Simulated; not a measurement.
**CH4BCl: interaction energy of a dimer with the counterpoise correction from a Python script**

How strongly do two molecules of CH4BCl bind, and how much of that is basis error? Aim: the interaction energy of a dimer with the counterpoise correction, for CH4BCl, run from a script.

Program: an electronic-structure code through its Python package. Level of theory: Hartree-Fock/def2-SVP. These are calculated values, not measurements.

## 1. The structure

Bond lengths: B1–C2 1.538 Å, C2–Cl3 1.768 Å, B1–H4 1.126 Å, B1–H5 1.237 Å, C2–H6 1.099 Å, C2–H7 1.101 Å. Angles: B1–C2–Cl3 110.4°, B1–C2–H6 107.9°, B1–C2–H7 111.5°, Cl3–C2–H6 109.3°, Cl3–C2–H7 108.6°, H6–C2–H7 109.2°, C2–B1–H4 122.2°, C2–B1–H5 121.4°, H4–B1–H5 116.4°.

No structure file is read: the coordinates are typed or built in the script.

## 2. Script

Contents of ch4bcl_dimer.py:

```python
"""Interaction energy of two CH4BCl molecules, with the counterpoise correction."""

import dft

FIRST = [
    ("B", (-0.6663, -0.0443, -0.6049)),
    ("C", (0.4374, -0.139, 0.4624)),
    ("Cl", (1.2714, 1.4119, 0.6239)),
    ("H", (-1.3225, -0.9205, -0.8692)),
    ("H", (-0.9023, 1.0167, -1.195)),
    ("H", (1.1555, -0.9048, 0.1384)),
    ("H", (0.0265, -0.42, 1.4441)),
]
SECOND = [
    ("B", (1.2499, -1.5945, 5.3869)),
    ("C", (-0.0083, -1.4531, 4.5133)),
    ("Cl", (0.2678, -2.1636, 2.9177)),
    ("H", (1.2933, -1.2086, 6.444)),
    ("H", (2.2606, -2.174, 4.9716)),
    ("H", (-0.2225, -0.3814, 4.4009)),
    ("H", (-0.8765, -1.9497, 4.9728)),
]

def energy(atoms, ghosts=()):
    molecule = dft.Crystal.molecule()
    for symbol, xyz in atoms:
        molecule = molecule.atom(symbol, xyz)
    calc = (
        molecule.calculation()
        .basis(gaussian="def2-SVP")  # the orbital basis, by name
        .functional("hf")
    )
    deck = calc.input()
    if ghosts:
        deck = deck.set(dft.key.basis.gaussian.ghost_atoms, [{"symbol": s, "position_ang": list(xyz)} for s, xyz in ghosts])
    return dft.Session.from_dict(deck).plan().execute().report["free_energy_ev"]

# monomers in their own basis and in the basis of the dimer
both = energy(FIRST + SECOND)
alone = energy(FIRST) + energy(SECOND)
ghosted = energy(FIRST, SECOND) + energy(SECOND, FIRST)
print(f"dimer {both:.6f} eV")
print(f"interaction, uncorrected   {23.060548 * (both - alone):8.3f} kcal/mol")
print(f"interaction, counterpoise  {23.060548 * (both - ghosted):8.3f} kcal/mol")
print(f"basis-set superposition    {23.060548 * (alone - ghosted):8.3f} kcal/mol")
```

## 3. The input behind the calls

The package turns the script's settings into the engine's input (first run):

```yaml
crystal:
  periodic: [false, false, false]
  atoms:
    - { symbol: B, position_ang: [-0.6663, -0.0443, -0.6049] }
    - { symbol: C, position_ang: [0.4374, -0.139, 0.4624] }
    - { symbol: Cl, position_ang: [1.2714, 1.4119, 0.6239] }
    - { symbol: H, position_ang: [-1.3225, -0.9205, -0.8692] }
    - { symbol: H, position_ang: [-0.9023, 1.0167, -1.195] }
    - { symbol: H, position_ang: [1.1555, -0.9048, 0.1384] }
    - { symbol: H, position_ang: [0.0265, -0.42, 1.4441] }
    - { symbol: B, position_ang: [1.2499, -1.5945, 5.3869] }
    - { symbol: C, position_ang: [-0.0083, -1.4531, 4.5133] }
    - { symbol: Cl, position_ang: [0.2678, -2.1636, 2.9177] }
    - { symbol: H, position_ang: [1.2933, -1.2086, 6.444] }
    - { symbol: H, position_ang: [2.2606, -2.174, 4.9716] }
    - { symbol: H, position_ang: [-0.2225, -0.3814, 4.4009] }
    - { symbol: H, position_ang: [-0.8765, -1.9497, 4.9728] }
basis:
  gaussian:
    orbitals: def2-SVP
hamiltonian:
  xc: hf
```

## 4. Launch

Run with:

```bash
> python ch4bcl_dimer.py
```

Standard output:

```text
dimer -28525.843103 eV
interaction, uncorrected      3.626 kcal/mol
interaction, counterpoise     5.026 kcal/mol
basis-set superposition       1.400 kcal/mol
```

Run time: 5.1 s. Hardware: 1 thread of Arm Neoverse V1, shared host; peak memory 0.32 GiB.

## 5. What changed from run to run

The engine's inputs for some of the other runs:

Run 2, against run 1:

```diff
@@ -11,7 +10,0 @@
-    - { symbol: B, position_ang: [1.2499, -1.5945, 5.3869] }
-    - { symbol: C, position_ang: [-0.0083, -1.4531, 4.5133] }
-    - { symbol: Cl, position_ang: [0.2678, -2.1636, 2.9177] }
-    - { symbol: H, position_ang: [1.2933, -1.2086, 6.444] }
-    - { symbol: H, position_ang: [2.2606, -2.174, 4.9716] }
-    - { symbol: H, position_ang: [-0.2225, -0.3814, 4.4009] }
-    - { symbol: H, position_ang: [-0.8765, -1.9497, 4.9728] }
```

Run 4, against run 1:

```diff
@@ -11,7 +10,0 @@
-    - { symbol: B, position_ang: [1.2499, -1.5945, 5.3869] }
-    - { symbol: C, position_ang: [-0.0083, -1.4531, 4.5133] }
-    - { symbol: Cl, position_ang: [0.2678, -2.1636, 2.9177] }
-    - { symbol: H, position_ang: [1.2933, -1.2086, 6.444] }
-    - { symbol: H, position_ang: [2.2606, -2.174, 4.9716] }
-    - { symbol: H, position_ang: [-0.2225, -0.3814, 4.4009] }
-    - { symbol: H, position_ang: [-0.8765, -1.9497, 4.9728] }
@@ -20,0 +14,8 @@
+    ghost_atoms:
+      - { symbol: B, position_ang: [1.2499, -1.5945, 5.3869] }
+      - { symbol: C, position_ang: [-0.0083, -1.4531, 4.5133] }
+      - { symbol: Cl, position_ang: [0.2678, -2.1636, 2.9177] }
+      - { symbol: H, position_ang: [1.2933, -1.2086, 6.444] }
+      - { symbol: H, position_ang: [2.2606, -2.174, 4.9716] }
+      - { symbol: H, position_ang: [-0.2225, -0.3814, 4.4009] }
+      - { symbol: H, position_ang: [-0.8765, -1.9497, 4.9728] }
```

Run 5, against run 1:

```diff
@@ -4,7 +3,0 @@
-    - { symbol: B, position_ang: [-0.6663, -0.0443, -0.6049] }
-    - { symbol: C, position_ang: [0.4374, -0.139, 0.4624] }
-    - { symbol: Cl, position_ang: [1.2714, 1.4119, 0.6239] }
-    - { symbol: H, position_ang: [-1.3225, -0.9205, -0.8692] }
-    - { symbol: H, position_ang: [-0.9023, 1.0167, -1.195] }
-    - { symbol: H, position_ang: [1.1555, -0.9048, 0.1384] }
-    - { symbol: H, position_ang: [0.0265, -0.42, 1.4441] }
@@ -20,0 +14,8 @@
+    ghost_atoms:
+      - { symbol: B, position_ang: [-0.6663, -0.0443, -0.6049] }
+      - { symbol: C, position_ang: [0.4374, -0.139, 0.4624] }
+      - { symbol: Cl, position_ang: [1.2714, 1.4119, 0.6239] }
+      - { symbol: H, position_ang: [-1.3225, -0.9205, -0.8692] }
+      - { symbol: H, position_ang: [-0.9023, 1.0167, -1.195] }
+      - { symbol: H, position_ang: [1.1555, -0.9048, 0.1384] }
+      - { symbol: H, position_ang: [0.0265, -0.42, 1.4441] }
```

## 6. The runs side by side

The 5 runs, in the order started:

```csv
run,system,ghost atoms,energy (eV),SCF cycles,CPU time (s)
1,C2H8B2Cl2,not set,-28525.8431,11,2.2
2,CH4BCl,not set,-14263.0002,10,0.33
3,CH4BCl,not set,-14263.0002,10,0.34
4,CH4BCl,a list of 7,-14263.0046,10,0.86
5,CH4BCl,a list of 7,-14263.0565,10,0.86
```

Totals carry meaning only in balanced differences at one level of theory.

## 7. Results

```
                        quantity           value
 interaction energy, uncorrected  3.626 kcal/mol
interaction energy, counterpoise  5.026 kcal/mol
                   runs compared               5
```

The pair is unbound at this geometry and level. Uncorrected it is 3.626 kcal/mol, with the counterpoise correction 5.026 kcal/mol; the difference, 1.40 kcal/mol, is the superposition error. The pose is repulsive. The dimer is a generated trial pose of unrelaxed monomers, not a minimum, so the figure is no binding energy, and the basis set is small. This level lacks the dispersion part of the attraction (electrostatics and induction are there), which can decide the sign where the interaction is weak.
